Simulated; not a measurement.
Task: harmonic frequencies at the relaxed geometry of BSb (charge +1), with the program, Python API. Give the script and its output. Level of theory (for the species named): B3LYP, def2-SVP basis, multiplicity 4.

Input file `bsb.xyz`:
```text
2

B     0.00000    0.00000    0.00000
Sb    0.00000    0.00000    2.28000
```

`run_freq.py`:
```python
"""Harmonic frequencies of BSb(+) at its relaxed geometry."""

import dft as az
import numpy as np

BASIS_SET = "def2-SVP"
XC = "B3LYP"
NET_CHARGE = 1

bsb = az.Crystal.molecule_from_extxyz("bsb.xyz")

job = (
    bsb.calculation()
    .basis(gaussian=BASIS_SET)
    .functional(XC)
    .charge(NET_CHARGE)
    .spin("collinear", total=3)
    .accuracy("medium")
)
symbols = [site.symbol for site in bsb.cartesian_sites]
start = np.array([site.position_ang for site in bsb.cartesian_sites], dtype=float)
report = job.relax(force_tolerance=0.003, max_steps=100).run().report
end = np.array(report["positions_ang"])

print("final positions (A) and the move of each atom")
for symbol, xyz, old in zip(symbols, end, start):
    print(f"{symbol:2s} {xyz[0]:10.5f} {xyz[1]:10.5f} {xyz[2]:10.5f}   {np.linalg.norm(xyz - old):7.4f}")

# frequencies need a stationary point, so they are taken at the relaxed geometry
minimum = az.Crystal.molecule()
for symbol, place in zip(symbols, end):
    minimum = minimum.atom(symbol, place.tolist())
vibrating = (
    minimum.calculation()
    .basis(gaussian=BASIS_SET)
    .functional(XC)
    .charge(NET_CHARGE)
    .spin("collinear", total=3)
    .accuracy("medium")
    .phonons(temperatures=(100, 500, 100))
)
vib = vibrating.run().report["vibrations"]
sums = vib["harmonic_sums"]
modes = [m["omega_inv_cm"] for m in sums["modes_at_gamma"] if m["rigid_motion"] == "no"]
for number, w in enumerate(modes, start=1):
    print(f"mode {number:2d} {w:9.1f} 1/cm {w / 8065.544 * 1000:8.2f} meV")
print("imaginary modes:", sum(w < 0 for w in modes), " zero-point energy:", round(sums["zero_point_energy_ev"], 4), "eV")
```

Output of `python run_freq.py`:
```text
final positions (A) and the move of each atom
B    -0.00000   -0.00000    0.03844    0.0384
Sb    0.00000    0.00000    2.24156    0.0384
mode  1     526.5 1/cm    65.28 meV
imaginary modes: 0  zero-point energy: 0.0326 eV
```

Caveats:
- These settings explore the input space; basis and method may be short of convergence.
- The frequencies are harmonic and unscaled, in a modest basis. 
- def2 sets replace the cores of elements past krypton by effective core potentials.
- The species is open-shell (spin multiplicity 4).
- b3lyp holds the VWN-RPA fit, as in Gaussian; the form of ORCA and Turbomole is b3lyp5.
- The spin state was assumed, and another may lie lower.
- Timing: 15 s on 1 thread of Arm Neoverse V2, with other jobs on the host, peak memory 0.18 GiB.
